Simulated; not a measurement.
# Sn2GeBrF3: a trial structure relaxed, part 2 of 2

The task: take a trial cell of Sn2GeBrF3 to zero force and stress.

DFT PBE+D3(BJ), scalar-relativistic, plane waves, PAW. Earlier steps stand in the parts before.

### Step 4. Final relaxation

The end of the coarse run is made exact in the group found at a tolerance of 0.06 Å and reduced to its primitive cell.

input.yaml

```yaml
crystal:
  lattice:
    - [3.678626906, 0.0, 0.0]
    - [-1.839313453, 3.1857843517, 0.0]
    - [0.0, 0.0, 13.4830178316]
  atoms:
    - { symbol: Sn, position: [0.3333333333, 0.6666666667, 0.3797536222] }
    - { symbol: Sn, position: [0.3333333333, 0.6666666667, 0.7120907866] }
    - { symbol: Ge, position: [0.6666666667, 0.3333333333, 0.0100014554] }
    - { symbol: Br, position: [0.3333333333, 0.6666666667, 0.1791884904] }
    - { symbol: F, position: [0.0, 0.0, 0.9796371351] }
    - { symbol: F, position: [0.3333333333, 0.6666666667, 0.5563189374] }
    - { symbol: F, position: [0.6666666667, 0.3333333333, 0.8676602429] }
basis:
  ecutwfc: 420
kpoints:
  mp_grid: { grid: [12, 12, 4] }
hamiltonian:
  xc: pbe
  dispersion: d3bj
scf:
  occupations: { method: gaussian, width: 0.1 }
output:
  forces: true
  stress: true
  eigenvalues: true
relax:
  adjacent_minimum: "off"
  f_tol: 0.01
  max_steps: 80
  cell: { stress_tol: 0.05 }
```

The run is started by

```
> dft run input.yaml --threads 1 --pin off --max-ram 2560MiB --backend cpu --events-out ev --progress --plain --runs-dir out
```

Output:

```text
Warning: RAYON_NUM_THREADS=1 ignored (pool sized by the plan → 1); use --threads N
Engine: dft, x86_64-unknown-linux-gnu
Pseudopotentials: kind: paw
Pseudopotential: Sn, paw, valence charge 14, recommended cutoff 420 eV (normal), Sn.paw
Pseudopotential: Ge, paw, valence charge 14, recommended cutoff 420 eV (normal), Ge.paw
Pseudopotential: Br, paw, valence charge 7, recommended cutoff 420 eV (normal), Br.paw
Pseudopotential: F, paw, valence charge 7, recommended cutoff 420 eV (normal), F.paw
Functional definition: PBE
  parameter kappa = 0.804
  parameter beta = 0.06672455060314922
  exchange = pbe_x(kappa = kappa, mu = beta*pi^2/3)
  correlation = pbe_c(beta = beta)
Crystal: 7 atoms, lattice volume = 158.012 Å³
Basis set: ecut = 420 eV, 3069 PW (Γ), exchange–correlation on 50×50×192 points (8 copies of the dense FFT grid, shifted against one another)
Bands: 42, of which v1, the nominal top of the filled ones, is band 35 counted from 1 (34 counted from 0)
Symmetry: 6 space group operations
Space group: P3m1 (ITA 156), of the structure as read, at distance tolerance 5.4e-5 Å
k-points: 69 of 576 (time reversal used)
Non-local potential: Sn, projectors of the file, l = 0: 2, l = 1: 2, l = 2: 2, l = 3: 2
Non-local potential: Ge, projectors of the file, l = 0: 2, l = 1: 2, l = 2: 3, l = 3: 1
Non-local potential: Br, projectors of the file, l = 0: 2, l = 1: 2, l = 2: 2
Non-local potential: F, projectors of the file, l = 0: 2, l = 1: 2, l = 2: 1
PAW form: soft (Blöchl's): semilocal exchange-correlation on the pseudo side does not see the compensation charge
PAW one-centre angular grid: Sn, 590 points (default); XC on 64 Gauss nodes
PAW one-centre angular grid: Ge, 590 points (default); XC on 64 Gauss nodes
PAW one-centre angular grid: Br, 110 points (default); XC on 64 Gauss nodes
PAW one-centre angular grid: F, 110 points (default); XC on 64 Gauss nodes
Initial density: superposition of atomic densities (neutral atoms: chi_scale 0, normalization atom), corrected by the library's trained network
Initial wavefunctions: pseudopotential atomic-orbital guess
Functional: x = pbe(κ = 0.804, μ = 0.2195149727645171), c = pbe(β = 0.06672455060314922)
SCF iter   1: F=—  HF=-21553.696273 eV  |F-HF|=—  |Δ(HF+E_count)|=         —  Δρ=3.15e-3  dr2=1.36e-1  ethr=1.77e-3  ⟨swp⟩=6.6  Hψ=12556  notcnv=0
preconditioner: auto → LDOS  [metal: Δε(μ)=0.083 eV  Ē_g=17.543 eV  σ=0.100 eV  W_gap=0.44  n_scr=40 (ndim 8)  ℏωp=24.7 eV  f_vac=0.084  D(μ)=0.69/eV (n_scr^D=2)  β→1.0]
SCF iter   2: F=—  HF=-21553.698973 eV  |F-HF|=—  |Δ(HF+E_count)|=   2.70e-3  Δρ=3.31e-3  dr2=1.34e-1  ethr=1.94e-4  ⟨swp⟩=2.5  Hψ=4426  notcnv=0  defer=116
SCF iter   3: F=—  HF=-21553.673763 eV  |F-HF|=—  |Δ(HF+E_count)|=   2.52e-2  Δρ=7.59e-4  dr2=1.37e-3  ethr=1.91e-4  ⟨swp⟩=2.0  Hψ=3535  notcnv=0  defer=116
SCF iter   4: F=—  HF=-21553.673591 eV  |F-HF|=—  |Δ(HF+E_count)|=   1.72e-4  Δρ=6.69e-4  dr2=6.57e-4  ethr=1.95e-6  ⟨swp⟩=2.0  Hψ=5813  notcnv=0  defer=69
SCF iter   5: F=—  HF=-21553.673450 eV  |F-HF|=—  |Δ(HF+E_count)|=   1.41e-4  Δρ=2.27e-4  dr2=6.44e-5  ethr=9.38e-7  ⟨swp⟩=2.0  Hψ=4831  notcnv=0  defer=69
SCF iter   6: F=—  HF=-21553.673504 eV  |F-HF|=—  |Δ(HF+E_count)|=   5.47e-5  Δρ=4.22e-5  dr2=3.00e-6  ethr=9.20e-8  ⟨swp⟩=2.1  Hψ=4804  notcnv=0  defer=69
SCF iter   7: F=—  HF=-21553.673504 eV  |F-HF|=—  |Δ(HF+E_count)|=   4.61e-9  Δρ=1.59e-5  dr2=2.66e-7  ethr=4.28e-9  ⟨swp⟩=2.8  Hψ=4855  notcnv=0  defer=69
SCF iter   8: F=-21553.673504 eV  HF=-21553.673505 eV  |F-HF|=6.26e-8  |Δ(HF+E_count)|=   7.74e-8  Δρ=8.37e-6  dr2=9.24e-8  ethr=1.43e-10  ⟨swp⟩=11.0  Hψ=12936  notcnv=0
WARN: dispersion: an atom stands within reach of a switch of its C6 between two reference coordination numbers of its element: through that C6 alone, e_disp changes by 0.025 eV or more while the distances to its neighbours run over a stretch of 0.05 Å that contains this geometry (sites counted from 0 in the run's list of atoms or, in a supercell that it derives, in that cell's: here a list of 7) — site 1 (Sn): coordination number 2.490 (about 2.22 to 2.76 with every neighbour 0.05 Å farther or nearer), switch near 2.438 between the references 2.926 (weight 0.60) and 1.950 (weight 0.40), e_disp changing by some 0.03 eV. This is how the published method behaves, and the energy and the forces stay consistent. Where you compare this geometry's total energy with another's, compare their components.e_disp too, and, where the geometries are yours to choose, keep both on one side of the switch, which a site's coordination number tells: a relaxation that ends in reach of it can search the other side under relax.adjacent_minimum: search, except where no move that the cell, the constraints and the symmetry allow carries the atom there
SCF 1 converged in 8 iterations: F = -21553.673504 eV  dr2 = 9.24e-8
relax step   1: F+E_penalty+E_count = -21553.67350445 eV  Δ(F+E_penalty+E_count) = +0.000e0 eV  max|allowed force component| = 9.996e-2 eV/Å  Δτ_max = 0.0000 Å  P = +0.418 GPa  Ω = 158.012 Å³  (8 SCF iters, dr2 threshold 1.00e-7 eV, accepted)
[... from here on, the SCF cycles and remarks between the steps are left out ...]
relax step   2: F+E_penalty+E_count = -21553.66979088 eV  Δ(F+E_penalty+E_count) = +3.714e-3 eV  max|allowed force component| = 2.342e-1 eV/Å  Δτ_max = 0.0398 Å  P = -0.246 GPa  Ω = 160.526 Å³  energy of the carried Pulay correction = -3.899e-3 eV  (8 SCF iters, dr2 threshold 6.24e-7 eV, accepted)
relax step   3: F+E_penalty+E_count = -21553.67296097 eV  Δ(F+E_penalty+E_count) = -3.170e-3 eV  max|allowed force component| = 1.142e-1 eV/Å  Δτ_max = 0.0327 Å  P = -0.100 GPa  Ω = 160.319 Å³  energy of the carried Pulay correction = -3.582e-3 eV  (7 SCF iters, dr2 threshold 7.00e-7 eV, accepted)
relax step   4: F+E_penalty+E_count = -21553.67450639 eV  Δ(F+E_penalty+E_count) = -1.545e-3 eV  max|allowed force component| = 7.769e-2 eV/Å  Δτ_max = 0.0120 Å  P = -0.017 GPa  Ω = 160.085 Å³  energy of the carried Pulay correction = -3.220e-3 eV  (6 SCF iters, dr2 threshold 7.00e-7 eV, accepted)
relax step   5: F+E_penalty+E_count = -21553.67471863 eV  Δ(F+E_penalty+E_count) = -2.122e-4 eV  max|allowed force component| = 5.312e-2 eV/Å  Δτ_max = 0.0035 Å  P = -0.004 GPa  Ω = 160.093 Å³  energy of the carried Pulay correction = -3.233e-3 eV  (5 SCF iters, dr2 threshold 3.77e-7 eV, accepted)
relax step   6: F+E_penalty+E_count = -21553.67452242 eV  Δ(F+E_penalty+E_count) = +1.962e-4 eV  max|allowed force component| = 5.821e-2 eV/Å  Δτ_max = 0.0077 Å  P = -0.056 GPa  Ω = 160.284 Å³  energy of the carried Pulay correction = -3.527e-3 eV  (6 SCF iters, dr2 threshold 1.76e-7 eV, accepted)
relax step   7: F+E_penalty+E_count = -21553.67486168 eV  Δ(F+E_penalty+E_count) = -3.393e-4 eV  max|allowed force component| = 3.567e-2 eV/Å  Δτ_max = 0.0032 Å  P = -0.005 GPa  Ω = 160.221 Å³  energy of the carried Pulay correction = -3.430e-3 eV  (5 SCF iters, dr2 threshold 2.12e-7 eV, accepted)
relax step   8: F+E_penalty+E_count = -21553.67491345 eV  Δ(F+E_penalty+E_count) = -5.177e-5 eV  max|allowed force component| = 2.419e-2 eV/Å  Δτ_max = 0.0025 Å  P = +0.008 GPa  Ω = 160.223 Å³  energy of the carried Pulay correction = -3.433e-3 eV  (5 SCF iters, dr2 threshold 7.95e-8 eV, accepted)
relax step   9: F+E_penalty+E_count = -21553.67472414 eV  Δ(F+E_penalty+E_count) = +1.893e-4 eV  max|allowed force component| = 3.083e-2 eV/Å  Δτ_max = 0.0050 Å  P = -0.026 GPa  Ω = 160.450 Å³  energy of the carried Pulay correction = -3.783e-3 eV  (7 SCF iters, dr2 threshold 3.66e-8 eV, accepted)
relax step  10: F+E_penalty+E_count = -21553.67456937 eV  Δ(F+E_penalty+E_count) = +1.548e-4 eV  max|allowed force component| = 3.115e-2 eV/Å  Δτ_max = 0.0083 Å  P = +0.030 GPa  Ω = 160.522 Å³  energy of the carried Pulay correction = -3.893e-3 eV  (7 SCF iters, dr2 threshold 5.94e-8 eV, rejected (line search))
relax step  11: F+E_penalty+E_count = -21553.67478447 eV  Δ(F+E_penalty+E_count) = -6.034e-5 eV  max|allowed force component| = 5.811e-3 eV/Å  Δτ_max = 0.0041 Å  P = +0.014 GPa  Ω = 160.503 Å³  energy of the carried Pulay correction = -3.864e-3 eV  (9 SCF iters, accepted)
relax step  12: F+E_penalty+E_count = -21553.67898463 eV  Δ(F+E_penalty+E_count) = -4.200e-3 eV  max|allowed force component| = 5.392e-3 eV/Å  Δτ_max = 0.0000 Å  P = +0.064 GPa  Ω = 160.503 Å³  stress off target by 6.51e-2 GPa  SCF on the basis re-selected at this cell (its energy is not comparable with the rows above)  (7 SCF iters)
relax step  13: F+E_penalty+E_count = -21553.67861946 eV  Δ(F+E_penalty+E_count) = +3.652e-4 eV  max|allowed force component| = 1.120e-3 eV/Å  Δτ_max = 0.0023 Å  P = +0.014 GPa  Ω = 160.792 Å³  energy of the carried Pulay correction = -4.425e-4 eV  (6 SCF iters, dr2 threshold 1.06e-8 eV, accepted)
relax step  14: F+E_penalty+E_count = -21553.67906507 eV  Δ(F+E_penalty+E_count) = -4.456e-4 eV  max|allowed force component| = 1.077e-3 eV/Å  Δτ_max = 0.0000 Å  P = +0.017 GPa  Ω = 160.792 Å³  stress off target by 2.22e-2 GPa  SCF on the basis re-selected at this cell (its energy is not comparable with the rows above)  (6 SCF iters)
basis re-selected at this cell: Δ(F+E_penalty+E_count) = -4.456e-4 eV, ΔP = +0.002 GPa vs the last step (what re-selecting the basis moved, of the pressure what is left beyond the Pulay correction that the steps carried, after the strain that the cell walked since its last selection, with what the two solves' SCF thresholds leave and, on support functions, any second-order correction that the steps lacked; it is no measure of the basis error at this ecutwfc). This SCF's stress stands 2.22e-2 GPa from its target on what of the cell is left free (relax.cell.stress_tol is 5.00e-2 GPa) and its largest allowed force component is 1.08e-3 eV/Å (relax.f_tol is 1.00e-2 eV/Å): within both
SCF converged after 6 iterations
Free energy (F): -21553.679065 eV
Harris-Foulkes:  -21553.679065 eV  (|F-HF|=2.55e-11)
Internal energy: -21553.677277 eV  (E = F + TS)
E sigma→0 (E₀):  -21553.678171 eV
Entropy (-TS):   -0.001788 eV (-0.255 meV/atom)
Fermi energy:    5.356876 eV
--- Per-component energies (eV) ---
  E_band       = -617.829253
  E_kinetic    = 1228.059751
  E_local      = -8185.666441  (includes V_loc(G=0)·N_el)
  E_nonlocal   = 637.677923
  E_hartree    = 3788.096848
  E_xc         = -1342.105386
  E_vxc        = -662.607106  (∫ρ·V_xc dr)
  E_paw        = -13128.292248  (= ΣΔE_a)
  E_vpaw       = -1211.493289  (= ΣTr[D̂ρ^β])
  E_aug_tail   = 0.006317  (compensation charges beyond the density's cutoff)
  E_ewald      = -4550.128809
  E_disp       = -1.325232  (pairwise vdW)
  E_smearing   = -0.001788  (= −TS)
  E_closure    = 0.000000  (closes the sum)
  Σ components = -21553.679065   (vs F -21553.679065, Δ=0.00e0)
--- Forces (eV/Å), atoms counted from 1 ---
  atom   1  Sn    -0.00000000    -0.00000000     0.00054853
  atom   2  Sn     0.00000000    -0.00000000    -0.00107640
  atom   3  Ge    -0.00000000    -0.00000000    -0.00037021
  atom   4  Br     0.00000000    -0.00000000     0.00069443
  atom   5  F      0.00000000     0.00000000    -0.00051548
  atom   6  F     -0.00000000    -0.00000000    -0.00013348
  atom   7  F     -0.00000000    -0.00000000     0.00085491
  max |Σ_I F_I| component: 2.29e-6 eV/Å
--- Stress (GPa, compression-positive) ---
        0.022151       0.000000       0.000000
        0.000000       0.022151      -0.000000
        0.000000      -0.000000       0.005936
  P = ⅓ Tr σ = 0.0167 GPa (0.167 kbar)
--- Band table (eV; the first three rows and the last of 69) ---
  k-point 0: bands = ["-19.7057", "-19.5360", "-19.5360", "-19.4255", "-19.4255", "-18.9706", "-18.2258", "-17.4739", "-16.2589", "-16.2589", "-16.2350", "-16.2350", "-16.1931", "-16.1025", "-16.1025", "-16.0829", "-16.0829", "-15.9645", "-9.3607", "-3.3444", "-2.9271", "-1.8227", "-0.7774", "-0.7700", "-0.7700", "0.4166", "1.1565", "1.1565", "1.3153", "1.3153", "2.0554", "3.2117", "4.5304", "4.5304", "7.1554", "8.2078", "9.8231", "9.8231", "10.3243", "10.6852", "10.6852", "10.8955"]
[... 3 lines left out ...]
--- Relaxed structure (12 steps of the walk, 11 accepted, 2 SCFs on fresh bases) ---
  F+E_penalty+E_count = -21553.67906507 eV   max|allowed force component| = 1.077e-3 eV/Å   (the final SCF, on the basis selected at the relaxed cell)
  cell:  # Å, volume = 160.7920 Å³
    - [3.6979295622401973, -1.397843474457099e-33, 3.4946086861427473e-34]
    - [-1.8489647811200987, 3.2025009423054795, -2.0149101764310642e-32]
    - [1.2808548524570117e-33, -8.453642026216277e-32, 13.577395970469558]
  atoms:
    - { symbol: Sn, position: [0.33333333333333337, 0.6666666666666667, 0.3785820043189636] }
    - { symbol: Sn, position: [0.33333333333333337, 0.6666666666666667, 0.7104587928377749] }
    - { symbol: Ge, position: [0.6666666666666666, 0.33333333333333326, 0.008832706508653466] }
    - { symbol: Br, position: [0.33333333333333337, 0.6666666666666667, 0.18096031667435533] }
    - { symbol: F, position: [2.6433881538309546e-17, 2.5678627785842097e-17, 0.9807684246138297] }
    - { symbol: F, position: [0.33333333333333337, 0.6666666666666667, 0.556117644738911] }
    - { symbol: F, position: [0.6666666666666666, 0.33333333333333326, 0.868930780307512] }
```

Run time: 19 min. Hardware: 1 thread of Intel Xeon at 2.50GHz (Skylake/Cascade Lake), shared host; peak memory 0.66 GiB.

The steps of the relaxation:

```csv
step,E - E(step 1) (eV/cell),largest force component (eV/Å),pressure (GPa),volume (Å³)
1,0.0000,0.1000,0.42,158.01
2,0.0037,0.2342,-0.25,160.53
3,0.0005,0.1142,-0.10,160.32
4,-0.0010,0.0777,-0.02,160.08
5,-0.0012,0.0531,0.00,160.09
6,-0.0010,0.0582,-0.06,160.28
7,-0.0014,0.0357,-0.01,160.22
8,-0.0014,0.0242,0.01,160.22
9,-0.0012,0.0308,-0.03,160.45
10,-0.0011,0.0311,0.03,160.52
11,-0.0013,0.0058,0.01,160.50
12,-0.0055,0.0054,0.06,160.50
13,-0.0051,0.0011,0.01,160.79
14,-0.0056,0.0011,0.02,160.79
```

Step 1 is the start. Steps 12, 14 each repeat the geometry before them on a plane-wave basis chosen anew, so the energy can jump there without any move. Step 10 was tried and not accepted. The walk judges its steps with a correction for the finite basis (Pulay term) that this column leaves out, so accepted steps can climb here and lower ones be refused.

|  | before | after | change |
| --- | --- | --- | --- |
| a (Å) | 3.679 | 3.698 | +0.5 % |
| b (Å) | 3.679 | 3.698 | +0.5 % |
| c (Å) | 13.483 | 13.577 | +0.7 % |
| volume (Å³/atom) | 22.57 | 22.97 | +1.8 % |
| shortest distance (Å) | 1.919 | 1.900 | -1.0 % |
| space group (0.01 Å) | P3m1 | P3m1 | same |

Forces and stress were held to the start's 6 operations: a distortion of lower symmetry was not tested.

### Step 5. Outcome

What follows sums up all 2 parts. Changes of volume or cell count from the first structure of part 1.

| quantity | value |
| --- | --- |
| symmetry at the end (tolerance 0.05 Å) | space group P3m1 (No. 156) |
| conventional cell | a = 3.698 Å, b = 3.698 Å, c = 13.577 Å, α = 90.00°, β = 90.00°, γ = 120.00° |
| volume | 22.97 Å³/atom |
| energy over the elements (uncorrected; H, N, O, F and Cl as molecules), grey Sn | -1.31 eV/atom |
| gap on the mesh | none (metal) |

The space group P3m1 (No. 156) is kept, and the volume per atom grows by 35.9 % from the first guess. A negative formation energy is needed for stability but isn't enough; other structures and compounds were not set against it here. No finished test with a distortion of lower symmetry is shown, so the end may be a saddle point. Near these geometries the D3 coefficients change with coordination, as the log warns; steps in energy, slope or pressure can stem from that.
